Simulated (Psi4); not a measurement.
# A workflow on ZrH4 (SMILES [H][Zr]([H])([H])[H]), part 2 of 2

Psi4 1.11.

## Step 3: Vibrational wavenumbers at HF/def2-SVP (density fitting) (run 2)

The input, job.in:

```
memory 1.6 GB

molecule mol {
  0 1
  Zr     0.000660     0.003793     0.000787
  H      0.010993    -0.015268     1.858380
  H      1.748100     0.012282    -0.629602
  H     -0.886113     1.521010    -0.601944
  H     -0.871904    -1.511509    -0.625611
  symmetry c1
}

set globals {
  basis                      def2-SVP
  reference                  rhf
  t                          400.0
  rotational_symmetry_number 12
}

e_tot, wfn = frequencies("scf", return_wfn=True)
print_variables()
```

Launch:

```
psi4 job.in job.out -n 1
```

job.out:

```text
Psi4 1.11 release

gradient() will perform analytic gradient computation.

   => Loading Basis Set <=

    Name: DEF2-SVP
    Role: ORBITAL
    Keyword: BASIS

    !!!  WARNING: ECP capability is in beta. Please check occupations closely.  !!!

         ---------------------------------------------------------
                                   SCF
                              RHF Reference
                        1 Threads,   1525 MiB Core
         ---------------------------------------------------------

  ==> Geometry <==

    Molecular point group: c1
    Full point group: C1

    Geometry (in Angstrom), charge = 0, multiplicity = 1:

       Center              X                  Y                   Z               Mass
    ------------   -----------------  -----------------  -----------------  -----------------
         ZR           0.000016779918     0.000092879636     0.000020653032    89.904697700000
         H            0.010349779918    -0.018968120364     1.857613653032     1.007825032230
         H            1.747456779918     0.008581879636    -0.630368346968     1.007825032230
         H           -0.886756220082     1.517309879636    -0.602710346968     1.007825032230
         H           -0.872547220082    -1.515209120364    -0.626377346968     1.007825032230

  Running in c1 symmetry.

  Rotational constants: A =      1.81945  B =      1.81823  C =      1.81527 [cm^-1]
  Rotational constants: A =  54545.85156  B =  54509.16273  C =  54420.33379 [MHz]
  Nuclear repulsion =   14.720035692709244

  Charge       = 0
  Multiplicity = 1
  Electrons    = 16
  Nalpha       = 8
  Nbeta        = 8

  ==> Algorithm <==

  SCF Algorithm Type is DF.
  DIIS enabled.
  MOM disabled.
  Fractional occupation disabled.
  Guess Type is SAD.
  Energy threshold   = 1.00e-08
  Density threshold  = 1.00e-08
  Integral threshold = 1.00e-12

  ==> Primary Basis <==

  Basis Set: DEF2-SVP
    Blend: DEF2-SVP
    Number of shells: 23
    Number of basis functions: 51
    Number of Cartesian functions: 56
    Spherical Harmonics?: true
    Max angular momentum: 3

  Core potential: DEF2-SVP
    Number of shells: 4
    Number of ECP primitives: 14
    Number of ECP core electrons: 28
    Max angular momentum: 3

   => Loading Basis Set <=

    Name: (DEF2-SVP AUX)
    Role: JKFIT
    Keyword: DF_BASIS_SCF

  ==> Integral Setup <==

  DFHelper Memory: AOs need 0.008 GiB; user supplied 1.118 GiB.
  SCF_SUBTYPE=INCORE selected. In-core MEM_DF algorithm will be used.
  Using in-core AOs.

  ==> MemDFJK: Density-Fitted J/K Matrices <==

    J tasked:                   Yes
    K tasked:                   Yes
    wK tasked:                   No
    Memory [MiB]:              1144
    Algorithm:                 Core
    Schwarz Cutoff:           1E-12
    Mask sparsity (%):       0.0000
    Fitting Condition:        1E-10

   => Auxiliary Basis Set <=

  Basis Set: (DEF2-SVP AUX)
    Blend: DEF2-UNIVERSAL-JKFIT
    Number of shells: 73
    Number of basis functions: 327
    Number of Cartesian functions: 464
    Spherical Harmonics?: true
    Max angular momentum: 6

  Minimum eigenvalue in the overlap matrix is 1.9984898568E-02.
  Reciprocal condition number of the overlap matrix is 4.7873494430E-03.
    Using symmetric orthogonalization.

  ==> Pre-Iterations <==

  SCF Guess: Superposition of Atomic Densities via on-the-fly atomic UHF (no occupation information).

   -------------------------
    Irrep   Nso     Nmo
   -------------------------
     A         51      51
   -------------------------
    Total      51      51
   -------------------------

  ==> Iterations <==

                           Total Energy        Delta E     RMS |[F,P]|

   @DF-RHF iter SAD:   -48.08759331895060   -4.80876e+01   0.00000e+00
   @DF-RHF iter   1:   -48.65203845231040   -5.64445e-01   3.93331e-03 ADIIS/DIIS
   @DF-RHF iter   2:   -48.73266803507907   -8.06296e-02   1.88341e-03 ADIIS/DIIS
   @DF-RHF iter   3:   -48.75634928783280   -2.36813e-02   8.58719e-04 ADIIS/DIIS
   @DF-RHF iter   4:   -48.76233261270424   -5.98332e-03   2.60804e-04 ADIIS/DIIS
   @DF-RHF iter   5:   -48.76288127830233   -5.48666e-04   8.13849e-05 DIIS
   @DF-RHF iter   6:   -48.76291616365327   -3.48854e-05   3.40495e-05 DIIS
   @DF-RHF iter   7:   -48.76292362775679   -7.46410e-06   1.17623e-05 DIIS
   @DF-RHF iter   8:   -48.76292478928219   -1.16153e-06   2.18942e-06 DIIS
   @DF-RHF iter   9:   -48.76292482392967   -3.46475e-08   4.21055e-07 DIIS
   @DF-RHF iter  10:   -48.76292482507438   -1.14471e-09   1.73683e-07 DIIS
   @DF-RHF iter  11:   -48.76292482533440   -2.60023e-10   6.36730e-08 DIIS
   @DF-RHF iter  12:   -48.76292482537256   -3.81561e-11   1.61879e-08 DIIS
   @DF-RHF iter  13:   -48.76292482537459   -2.03215e-12   3.61966e-09 DIIS
  Energy and wave function converged.

  ==> Post-Iterations <==

    Orbital Energies [Eh]
    ---------------------

    Doubly Occupied:

       1A     -2.604814     2A     -1.574822     3A     -1.574788
       4A     -1.574775     5A     -0.459646     6A     -0.433403
       7A     -0.433273     8A     -0.433219

    Virtual:

       9A      0.031666    10A      0.031768    11A      0.031811
      12A      0.051191    13A      0.051192    14A      0.092388
      15A      0.149389    16A      0.149415    17A      0.149481
[... 10 lines of this table left out ...]
      48A      2.219115    49A      2.219262    50A      2.483701
      51A     33.480100

    Final Occupation by Irrep:
              A
    DOCC [     8 ]
    NA   [     8 ]
    NB   [     8 ]

  @DF-RHF Final Energy:   -48.76292482537459

   => Energetics <=

    Nuclear Repulsion Energy =             14.7200356927092439
    One-Electron Energy =                -108.7884419857975615
    Two-Electron Energy =                  45.3054814677137259
    Total Energy =                        -48.7629248253745899
[... 14 lines left out ...]
 Dipole X            :          0.0035215           -0.0024482            0.0010733
 Dipole Y            :          0.0194764           -0.0135511            0.0059253
 Dipole Z            :          0.0043340           -0.0030133            0.0013207
[... 84 lines left out ...]
    !!!  WARNING: ECP capability is in beta. Please check occupations closely.  !!!
[... 55 lines left out ...]
  Core potential: DEF2-SVP
    Number of shells: 4
    Number of ECP primitives: 14
    Number of ECP core electrons: 28
    Max angular momentum: 3

   => Loading Basis Set <=

    Name: (DEF2-SVP AUX)
    Role: JKFIT
    Keyword: DF_BASIS_SCF

  ==> Integral Setup <==

  DFHelper Memory: AOs need 0.008 GiB; user supplied 1.118 GiB.
  SCF_SUBTYPE=INCORE selected. In-core MEM_DF algorithm will be used.
  Using in-core AOs.

  ==> MemDFJK: Density-Fitted J/K Matrices <==

    J tasked:                   Yes
    K tasked:                   Yes
    wK tasked:                   No
    Memory [MiB]:              1144
    Algorithm:                 Core
    Schwarz Cutoff:           1E-12
    Mask sparsity (%):       0.0000
    Fitting Condition:        1E-10

   => Auxiliary Basis Set <=

  Basis Set: (DEF2-SVP AUX)
    Blend: DEF2-UNIVERSAL-JKFIT
    Number of shells: 73
    Number of basis functions: 327
    Number of Cartesian functions: 464
    Spherical Harmonics?: true
    Max angular momentum: 6

  Minimum eigenvalue in the overlap matrix is 1.9984898568E-02.
  Reciprocal condition number of the overlap matrix is 4.7873494430E-03.
    Using symmetric orthogonalization.

  ==> Pre-Iterations <==

  SCF Guess: Superposition of Atomic Densities via on-the-fly atomic UHF (no occupation information).

   -------------------------
    Irrep   Nso     Nmo
   -------------------------
     A         51      51
   -------------------------
    Total      51      51
   -------------------------

  ==> Iterations <==

                           Total Energy        Delta E     RMS |[F,P]|

   @DF-RHF iter SAD:   -48.08759331895060   -4.80876e+01   0.00000e+00
   @DF-RHF iter   1:   -48.65203845231040   -5.64445e-01   3.93331e-03 ADIIS/DIIS
   @DF-RHF iter   2:   -48.73266803507907   -8.06296e-02   1.88341e-03 ADIIS/DIIS
   @DF-RHF iter   3:   -48.75634928783280   -2.36813e-02   8.58719e-04 ADIIS/DIIS
   @DF-RHF iter   4:   -48.76233261270424   -5.98332e-03   2.60804e-04 ADIIS/DIIS
   @DF-RHF iter   5:   -48.76288127830233   -5.48666e-04   8.13849e-05 DIIS
   @DF-RHF iter   6:   -48.76291616365327   -3.48854e-05   3.40495e-05 DIIS
   @DF-RHF iter   7:   -48.76292362775679   -7.46410e-06   1.17623e-05 DIIS
   @DF-RHF iter   8:   -48.76292478928219   -1.16153e-06   2.18942e-06 DIIS
   @DF-RHF iter   9:   -48.76292482392967   -3.46475e-08   4.21055e-07 DIIS
   @DF-RHF iter  10:   -48.76292482507438   -1.14471e-09   1.73683e-07 DIIS
   @DF-RHF iter  11:   -48.76292482533440   -2.60023e-10   6.36730e-08 DIIS
   @DF-RHF iter  12:   -48.76292482537256   -3.81561e-11   1.61879e-08 DIIS
   @DF-RHF iter  13:   -48.76292482537459   -2.03215e-12   3.61966e-09 DIIS
  Energy and wave function converged.

  ==> Post-Iterations <==

    Orbital Energies [Eh]
    ---------------------

    Doubly Occupied:

       1A     -2.604814     2A     -1.574822     3A     -1.574788
       4A     -1.574775     5A     -0.459646     6A     -0.433403
       7A     -0.433273     8A     -0.433219

    Virtual:

       9A      0.031666    10A      0.031768    11A      0.031811
      12A      0.051191    13A      0.051192    14A      0.092388
      15A      0.149389    16A      0.149415    17A      0.149481
[... 10 lines of this table left out ...]
      48A      2.219115    49A      2.219262    50A      2.483701
      51A     33.480100

    Final Occupation by Irrep:
              A
    DOCC [     8 ]
    NA   [     8 ]
    NB   [     8 ]

  @DF-RHF Final Energy:   -48.76292482537459

   => Energetics <=

    Nuclear Repulsion Energy =             14.7200356927092439
    One-Electron Energy =                -108.7884419857975615
    Two-Electron Energy =                  45.3054814677137259
    Total Energy =                        -48.7629248253745899

Computation Completed

Properties will be evaluated at   0.000000,   0.000000,   0.000000 [a0]

Properties computed using the SCF density matrix

 Multipole Moments:

 ------------------------------------------------------------------------------------
     Multipole            Electronic (a.u.)      Nuclear  (a.u.)        Total (a.u.)
 ------------------------------------------------------------------------------------

 L = 1.  Multiply by 2.5417464519 to convert [e a0] to [Debye]
 Dipole X            :          0.0035215           -0.0024482            0.0010733
 Dipole Y            :          0.0194764           -0.0135511            0.0059253
 Dipole Z            :          0.0043340           -0.0030133            0.0013207
 Magnitude           :                                                    0.0061649

 ------------------------------------------------------------------------------------

	total time  =          1 seconds =       0.02 minutes

         ------------------------------------------------------------
                                   SCF HESS
         ------------------------------------------------------------

  ==> Geometry <==

    Molecular point group: c1
    Full point group: C1

    Geometry (in Angstrom), charge = 0, multiplicity = 1:

       Center              X                  Y                   Z               Mass
    ------------   -----------------  -----------------  -----------------  -----------------
         ZR           0.000016779918     0.000092879636     0.000020653032    89.904697700000
         H            0.010349779918    -0.018968120364     1.857613653032     1.007825032230
         H            1.747456779918     0.008581879636    -0.630368346968     1.007825032230
         H           -0.886756220082     1.517309879636    -0.602710346968     1.007825032230
         H           -0.872547220082    -1.515209120364    -0.626377346968     1.007825032230

  Nuclear repulsion =   14.720035692709244

  ==> Basis Set <==

  Basis Set: DEF2-SVP
    Blend: DEF2-SVP
    Number of shells: 23
    Number of basis functions: 51
    Number of Cartesian functions: 56
    Spherical Harmonics?: true
    Max angular momentum: 3

  Core potential: DEF2-SVP
    Number of shells: 4
    Number of ECP primitives: 14
    Number of ECP core electrons: 28
    Max angular momentum: 3

  ==> DFJKGrad: Density-Fitted SCF Gradients <==

    Gradient:                    2
    J tasked:                  Yes
    K tasked:                  Yes
    wK tasked:                  No
    Integrals threads:           1
    Memory [MiB]:             1144
    Schwarz Cutoff:          1E-12
    Fitting Condition:       1E-10

   => Auxiliary Basis Set <=

  Basis Set: (DEF2-SVP AUX)
    Blend: DEF2-UNIVERSAL-JKFIT
    Number of shells: 73
    Number of basis functions: 327
    Number of Cartesian functions: 464
    Spherical Harmonics?: true
    Max angular momentum: 6

RuntimeError: Engine::lmax_exceeded -- angular momentum limit exceeded

Printing out the relevant lines from the Psithon --> Python processed input file:
    core.IO.set_default_namespace("mol")
    core.set_global_option("BASIS", "def2-SVP")
    core.set_global_option("REFERENCE", "rhf")
    core.set_global_option("T", 400.0)
    core.set_global_option("ROTATIONAL_SYMMETRY_NUMBER", 12)
--> e_tot, wfn = frequencies("scf", return_wfn=True)
    print_variables()

!-----------------------------------------------------------!
!                                                           !
!  Engine::lmax_exceeded -- angular momentum limit exceeded !
!                                                           !
!-----------------------------------------------------------!

    Psi4 run time: 0:00:02.82
```

It took 4.2 s on 1 thread of Intel Xeon at 2.80GHz (Skylake/Cascade Lake), shared host; peak memory 0.33 GiB.

The run ended with an error.

## Step 4: Outcome

What follows sums up all 2 parts.

```
                                   quantity                value
run 1, HF/def2-SVP: total energy at the end         -48.76292 Eh
          run 1, HF/def2-SVP: dipole moment               0.02 D
            run 1, HF/def2-SVP: HOMO energy            -11.79 eV
            run 1, HF/def2-SVP: LUMO energy              0.86 eV
          run 1, HF/def2-SVP: HOMO–LUMO gap             12.65 eV
                         run 2, HF/def2-SVP  no result (crashed)
```

**Reading.** The optimisation (run 1, HF/def2-SVP) took 4 steps and changed the energy by -0.084 eV. 1 of the 2 runs did not end normally.
